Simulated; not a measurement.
# Y3Cr: a trial structure relaxed, part 3 of 3

Aim: relax Y3Cr from this start, Ni3Sn (D0_19) type (P6_3/mmc, No. 194), and see where it ends.

DFT PBE, scalar-relativistic, plane waves, PAW. The steps go on from the part before.

## (5) Changing settings: mixing.algorithm msr1, mixing.beta 0.9

input.yaml reads:

```yaml
crystal:
  lattice:
    - [6.9513369657, 0.0, 0.0]
    - [-3.4756684828, 6.0200344025, 0.0]
    - [0.0, 0.0, 5.2846914749]
  atoms:
    - { symbol: "Y", position: [0.8251988302, 0.6503976604, 0.25], spin: -0.25 }
    - { symbol: "Y", position: [0.1748011698, 0.8251988302, 0.75], spin: -0.25 }
    - { symbol: "Y", position: [0.3496023396, 0.1748011698, 0.25], spin: -0.25 }
    - { symbol: "Y", position: [0.1748011698, 0.3496023396, 0.75], spin: -0.25 }
    - { symbol: "Y", position: [0.8251988302, 0.1748011698, 0.25], spin: -0.25 }
    - { symbol: "Y", position: [0.6503976604, 0.8251988302, 0.75], spin: -0.25 }
    - { symbol: Cr, position: [0.3333333333, 0.6666666667, 0.25], spin: 3.98 }
    - { symbol: Cr, position: [0.6666666667, 0.3333333333, 0.75], spin: 3.98 }
basis:
  ecutwfc: 420
kpoints:
  mp_grid: { grid: [6, 6, 8] }
hamiltonian:
  xc: pbe
scf:
  occupations: { method: gaussian, width: 0.1 }
  mixing: { algorithm: msr1, beta: 0.9 }
output:
  forces: true
  eigenvalues: true
  stress: true
magnetization:
  spin_polarized: true
```

Launch:

```
> dft run input.yaml --threads 1 --pin off --max-ram 2560MiB --backend cpu --events-out ev --progress --plain --runs-dir out
```

Standard output:

```text
Warning: RAYON_NUM_THREADS=1 ignored (pool sized by the plan → 1); use --threads N
Engine: dft, aarch64-unknown-linux-gnu
Pseudopotentials: kind: paw
Pseudopotential: Y, paw, valence charge 11, recommended cutoff 420 eV (normal), Y.paw
Pseudopotential: Cr, paw, valence charge 14, recommended cutoff 420 eV (normal), Cr.paw
Functional definition: PBE
  parameter kappa = 0.804
  parameter beta = 0.06672455060314922
  exchange = pbe_x(kappa = kappa, mu = beta*pi^2/3)
  correlation = pbe_c(beta = beta)
Crystal: 8 atoms, lattice volume = 221.150 Å³
Basis set: ecut = 420 eV, 4307 PW (Γ), exchange–correlation on 96×96×72 points (8 copies of the dense FFT grid, shifted against one another)
Bands: 63, of which v1, the nominal top of the filled ones, is band 47 counted from 1 (46 counted from 0)
Symmetry: 24 space group operations
Space group: P63/mmc (ITA 194), of the structure as read, at distance tolerance 6.0e-5 Å
Magnetic group: BNS 194.263 (UNI 1493), of the structure as read, at distance tolerance 6.0e-5 Å
k-points: 35 of 288
Non-local potential: Y, projectors of the file, l = 0: 3, l = 1: 2, l = 2: 2, l = 3: 1
Non-local potential: Cr, projectors of the file, l = 0: 3, l = 1: 2, l = 2: 3, l = 3: 1
PAW form: soft (Blöchl's): semilocal exchange-correlation on the pseudo side does not see the compensation charge
PAW one-centre angular grid: Y, 590 points (default); XC on 64 Gauss nodes
PAW one-centre angular grid: Cr, 590 points (default); XC on 64 Gauss nodes
Initial density: superposition of atomic densities (chi_scale 0.1, normalization cell)
Starting moments: Σ|m| = 9.46 μB on 8 of 8 sites
Initial wavefunctions: pseudopotential atomic-orbital guess
Functional: x = pbe(κ = 0.804, μ = 0.2195149727645171), c = pbe(β = 0.06672455060314922)
SCF iter   1: F=—  HF=-29840.178992 eV  |F-HF|=—  |Δ(HF+E_count)|=         —  Δρ=3.86e-2 (↑3.86e-2 ↓1.46e-2)  dr2=6.65e0  dr2_m=3.85e-1  M=6.270 μB ∫|m|=8.603 μB  β_m=0.90  ethr=3.10e-3  ⟨swp⟩=6.4  Hψ=15954  notcnv=0
Mixer restart at iter 1: flushing history
preconditioner: auto → Kerker (q_TF=auto, 2.366 Å⁻¹)  [metal: Δε(μ)=0.010 eV  Ē_g=3.412 eV  σ=0.100 eV  W_gap=0.05  n_scr=44 (ndim 8)  ℏωp=13.7 eV  f_vac=0.000  D(μ)=12.11/eV (n_scr^D=124)]
spin=Collinear: Kerker preconditioning applied to the charge; magnetization (m = ρ↑ − ρ↓) channel mixes plain (no charge-response kernel on spin).
SCF iter   2: F=—  HF=-29845.843776 eV  |F-HF|=—  |Δ(HF+E_count)|=    5.66e0  Δρ=3.90e-2 (↑3.90e-2 ↓1.01e-2)  dr2=1.70e0  dr2_m=8.96e-1  M=7.103 μB ∫|m|=9.474 μB  β_m=0.72  ethr=3.10e-3  ⟨swp⟩=4.3  Hψ=11609  notcnv=0  defer=517
SCF iter   3: F=—  HF=-29845.133786 eV  |F-HF|=—  |Δ(HF+E_count)|=   7.10e-1  Δρ=5.13e-3 (↑3.64e-3 ↓5.13e-3)  dr2=2.08e-1  dr2_m=8.22e-3  M=6.564 μB ∫|m|=9.231 μB  β_m=0.86  ethr=1.81e-3  ⟨swp⟩=3.7  Hψ=10051  notcnv=0  defer=494
SCF iter   4: F=—  HF=-29845.175314 eV  |F-HF|=—  |Δ(HF+E_count)|=   4.15e-2  Δρ=4.30e-3 (↑4.30e-3 ↓1.28e-3)  dr2=2.64e-2  dr2_m=1.12e-2  M=6.377 μB ∫|m|=9.526 μB  β_m=0.93  ethr=2.22e-4  ⟨swp⟩=2.9  Hψ=8355  notcnv=0  defer=500
SCF iter   5: F=—  HF=-29845.194437 eV  |F-HF|=—  |Δ(HF+E_count)|=   1.91e-2  Δρ=9.88e-4 (↑9.88e-4 ↓6.59e-4)  dr2=1.42e-3  dr2_m=1.06e-3  M=6.117 μB ∫|m|=9.646 μB  β_m=0.97  ethr=2.81e-5  ⟨swp⟩=2.1  Hψ=8512  notcnv=0  defer=496
SCF iter   6: F=—  HF=-29845.199943 eV  |F-HF|=—  |Δ(HF+E_count)|=   5.51e-3  Δρ=3.50e-4 (↑3.46e-4 ↓3.50e-4)  dr2=1.14e-4  dr2_m=2.20e-4  M=5.916 μB ∫|m|=9.750 μB  β_m=0.98  ethr=1.51e-6  ⟨swp⟩=2.4  Hψ=7975  notcnv=0  defer=497
SCF iter   7: F=—  HF=-29845.201870 eV  |F-HF|=—  |Δ(HF+E_count)|=   1.93e-3  Δρ=1.38e-4 (↑1.38e-4 ↓1.11e-4)  dr2=4.45e-5  dr2_m=2.65e-5  M=5.732 μB ∫|m|=9.840 μB  β_m=0.99  ethr=1.21e-7  ⟨swp⟩=3.0  Hψ=8915  notcnv=0  defer=497
SCF iter   8: F=—  HF=-29845.202044 eV  |F-HF|=—  |Δ(HF+E_count)|=   1.74e-4  Δρ=6.64e-5 (↑6.64e-5 ↓3.01e-5)  dr2=1.90e-5  dr2_m=3.81e-6  M=5.669 μB ∫|m|=9.866 μB  β_m=1.00  ethr=4.73e-8  ⟨swp⟩=2.9  Hψ=7338  notcnv=0  defer=497
SCF iter   9: F=—  HF=-29845.202039 eV  |F-HF|=—  |Δ(HF+E_count)|=   4.22e-6  Δρ=1.87e-5 (↑1.87e-5 ↓8.84e-6)  dr2=2.59e-6  dr2_m=1.04e-7  M=5.662 μB ∫|m|=9.866 μB  β_m=0.97  ethr=2.02e-8  ⟨swp⟩=2.4  Hψ=6123  notcnv=0  defer=497
SCF iter  10: F=—  HF=-29845.202045 eV  |F-HF|=—  |Δ(HF+E_count)|=   6.12e-6  Δρ=1.19e-5 (↑1.19e-5 ↓5.13e-6)  dr2=1.14e-6  dr2_m=3.92e-8  M=5.661 μB ∫|m|=9.867 μB  β_m=0.99  ethr=2.76e-9  ⟨swp⟩=2.0  Hψ=5536  notcnv=0  defer=497
SCF iter  11: F=—  HF=-29845.202047 eV  |F-HF|=—  |Δ(HF+E_count)|=   1.38e-6  Δρ=1.94e-6 (↑1.58e-6 ↓1.94e-6)  dr2=5.51e-8  dr2_m=1.75e-9  M=5.661 μB ∫|m|=9.868 μB  β_m=0.99  ethr=1.21e-9  ⟨swp⟩=2.1  Hψ=5558  notcnv=0  defer=497
SCF iter  12: F=-29845.202047 eV  HF=-29845.202047 eV  |F-HF|=8.61e-9  |Δ(HF+E_count)|=   5.37e-8  Δρ=1.53e-6 (↑1.53e-6 ↓5.95e-7)  dr2=1.08e-8  dr2_m=1.18e-9  M=5.660 μB ∫|m|=9.868 μB  ethr=5.87e-11  ⟨swp⟩=9.1  Hψ=18771  notcnv=0
SCF 1 converged in 12 iterations: F = -29845.202047 eV  dr2 = 1.08e-8
SCF converged after 12 iterations
Magnetization: 5.6605 μB (49.8302 up, 44.1698 down)
Absolute magnetization: 9.8686 μB (∫|ρ↑−ρ↓|, with the PAW one-centre terms)
Spin contamination: 2.0142 ħ² per cell (⟨S²⟩ above its minimum at these occupations)
Per-site moments (μB) at R_I (Å): [(-0.2119250884825257, 1.344602728630916), (-0.2119250884825249, 1.3446027286309157), (-0.21192508848252442, 1.344602728630916), (-0.21192508848252653, 1.3446027286309161), (-0.21192508848252534, 1.3446027286309157), (-0.21192508848252484, 1.344602728630916), (3.639461613859063, 1.3446027286309157), (3.639461613859064, 1.3446027286309157)]
Free energy (F): -29845.202047 eV
Harris-Foulkes:  -29845.202047 eV  (|F-HF|=8.61e-9)
Internal energy: -29845.138034 eV  (E = F + TS)
E sigma→0 (E₀):  -29845.170040 eV
Entropy (-TS):   -0.064013 eV (-8.002 meV/atom)
Fermi energy:    10.256940 eV
--- Per-component energies (eV) ---
  E_band       = -1186.610925
  E_kinetic    = 2510.983453
  E_local      = -7312.530355  (includes V_loc(G=0)·N_el)
  E_nonlocal   = 469.174727
  E_hartree    = 2749.512571
  E_xc         = -1314.183663
  E_vxc        = -1543.615817  (∫ρ·V_xc dr)
  E_paw        = -19350.076726  (= ΣΔE_a)
  E_vpaw       = -809.656182  (= ΣTr[D̂ρ^β])
  E_aug_tail   = 0.000751  (compensation charges beyond the density's cutoff)
  E_ewald      = -7598.018791
  E_smearing   = -0.064013  (= −TS)
  E_closure    = 0.000000  (closes the sum)
  Σ components = -29845.202047   (vs F -29845.202047, Δ=0.00e0)
--- Forces (eV/Å), atoms counted from 1 ---
  atom   1  Y     -0.00000000    -0.00122077     0.00000000
  atom   2  Y      0.00105721    -0.00061038     0.00000000
  atom   3  Y      0.00105721     0.00061038     0.00000000
  atom   4  Y      0.00000000     0.00122077     0.00000000
  atom   5  Y     -0.00105721     0.00061038     0.00000000
  atom   6  Y     -0.00105721    -0.00061038     0.00000000
  atom   7  Cr    -0.00000000     0.00000000     0.00000000
  atom   8  Cr     0.00000000    -0.00000000     0.00000000
  max |Σ_I F_I| component: 2.24e-18 eV/Å
--- Stress (GPa, compression-positive) ---
       -0.013743      -0.000000       0.000000
       -0.000000      -0.013743       0.000000
        0.000000       0.000000      -0.041746
  P = ⅓ Tr σ = -0.0231 GPa (-0.231 kbar)
--- Band table (eV; the first three rows and the last of 70) ---
  k-point 0 ↑: bands = ["-62.2941", "-62.2941", "-33.6490", "-33.6490", "-33.6488", "-33.6488", "-33.6348", "-33.6347", "-32.2052", "-32.1269", "-32.1269", "-32.1160", "-32.0836", "-32.0836", "-12.5478", "-12.5062", "-12.3733", "-12.3024", "-12.3024", "-12.2855", "-12.2855", "-12.2545", "-12.2545", "-12.1109", "-12.0112", "-12.0112", "-11.9294", "-11.8962", "-11.8962", "-11.8720", "-11.8720", "-11.8578", "5.2099", "7.5029", "8.2614", "8.3141", "8.3141", "8.3945", "8.4152", "8.4152", "8.5606", "8.5606", "9.0341", "9.1323", "9.1323", "9.3789", "9.8351", "9.8351", "9.9630", "9.9630", "10.5425", "10.9356", "10.9356", "11.0487", "11.4083", "11.4083", "11.5098", "11.8571", "11.9759", "11.9759", "11.9970", "12.6247", "12.6247"]
  k-point 1 ↑: bands = ["-62.2941", "-62.2941", "-33.6490", "-33.6490", "-33.6488", "-33.6488", "-33.6349", "-33.6348", "-32.2017", "-32.1253", "-32.1253", "-32.1193", "-32.0853", "-32.0853", "-12.5453", "-12.5071", "-12.3687", "-12.3687", "-12.3583", "-12.2794", "-12.2794", "-12.2048", "-12.2048", "-12.1016", "-12.0003", "-12.0003", "-11.9486", "-11.8970", "-11.8970", "-11.8708", "-11.8708", "-11.8677", "5.3258", "7.4534", "8.1942", "8.1942", "8.2010", "8.4245", "8.4323", "8.4323", "8.7315", "8.7315", "9.0763", "9.0763", "9.1791", "9.2715", "9.8907", "9.8907", "10.0242", "10.0242", "10.3095", "10.9282", "10.9282", "11.1854", "11.3686", "11.3686", "11.4924", "11.8519", "12.0739", "12.0739", "12.0964", "12.5171", "12.5171"]
  k-point 2 ↑: bands = ["-62.2941", "-62.2941", "-33.6489", "-33.6489", "-33.6488", "-33.6488", "-33.6351", "-33.6350", "-32.1918", "-32.1287", "-32.1206", "-32.1206", "-32.0900", "-32.0900", "-12.5384", "-12.5095", "-12.4187", "-12.4187", "-12.3340", "-12.3340", "-12.3151", "-12.1145", "-12.1145", "-12.0748", "-12.0023", "-11.9820", "-11.9820", "-11.8987", "-11.8987", "-11.8958", "-11.8707", "-11.8707", "5.6598", "7.3513", "8.0806", "8.0949", "8.0949", "8.4402", "8.4402", "8.4411", "8.8537", "8.9332", "8.9332", "8.9729", "8.9729", "9.6757", "9.9475", "10.0614", "10.0614", "10.2439", "10.2439", "10.9320", "10.9320", "11.2334", "11.2334", "11.3351", "11.4193", "11.8544", "12.2490", "12.2490", "12.2723", "12.2723", "12.3911"]
  k-point 34 ↓: bands = ["-58.8340", "-58.8340", "-32.2548", "-32.2548", "-32.2239", "-32.2239", "-32.2101", "-32.2101", "-30.2495", "-30.2495", "-30.2149", "-30.2149", "-30.2148", "-30.2148", "-12.5502", "-12.5502", "-12.5441", "-12.5441", "-12.4501", "-12.4501", "-12.3802", "-12.3802", "-12.2872", "-12.2872", "-12.2039", "-12.2039", "-12.0924", "-12.0924", "-12.0220", "-12.0220", "-12.0148", "-12.0148", "8.0428", "8.0428", "8.1185", "8.1185", "8.4130", "8.4130", "9.8102", "9.8102", "10.0290", "10.0290", "10.0773", "10.0773", "10.4689", "10.4689", "10.7500", "10.7500", "10.8928", "10.8928", "11.3778", "11.3778", "11.4608", "11.4608", "11.5769", "11.5769", "12.4350", "12.4350", "12.5375", "12.5375", "12.6127", "12.6127", "12.9202"]
```

Run time: 96 s. Hardware: 1 thread of Arm Neoverse V2, shared host; peak memory 0.96 GiB.

```csv
run,ending,energy change,pressure (GPa),gap (eV),abs. moment (μB),force (eV/Å),cycles,time
step 4,converged,0,0.0,0.00,9.87,0.00,-,5.4 min
variant,converged,0.0 meV/atom,0.0,0.00,9.87,0.00,12,96 s
```

The changed mixing doesn't alter the result here (within 0.5 meV/atom).

## (6) Results

The summary covers parts 1 to 3. Changes of volume or cell count from the first structure of part 1.

Formation energies count from the elements, computed with the same settings in runs not shown here.

| quantity | value |
| --- | --- |
| cell | a = 6.951 Å, b = 6.951 Å, c = 5.285 Å, α = 90.00°, β = 90.00°, γ = 120.00° |
| space group | P6_3/mmc (No. 194) |
| volume | 27.64 Å³/atom |
| gap on the mesh | none (metal) |
| formation energy from the elements | +0.293 eV/atom |
| largest moment | 3.64 μB |

**Reading.** The space group stayed P6_3/mmc, and from the first guess the volume went from 23.30 to 27.64 Å³/atom. The formation energy of +0.29 eV/atom is positive, so the elements lie lower than this structure; another structure of the compound can lie lower.
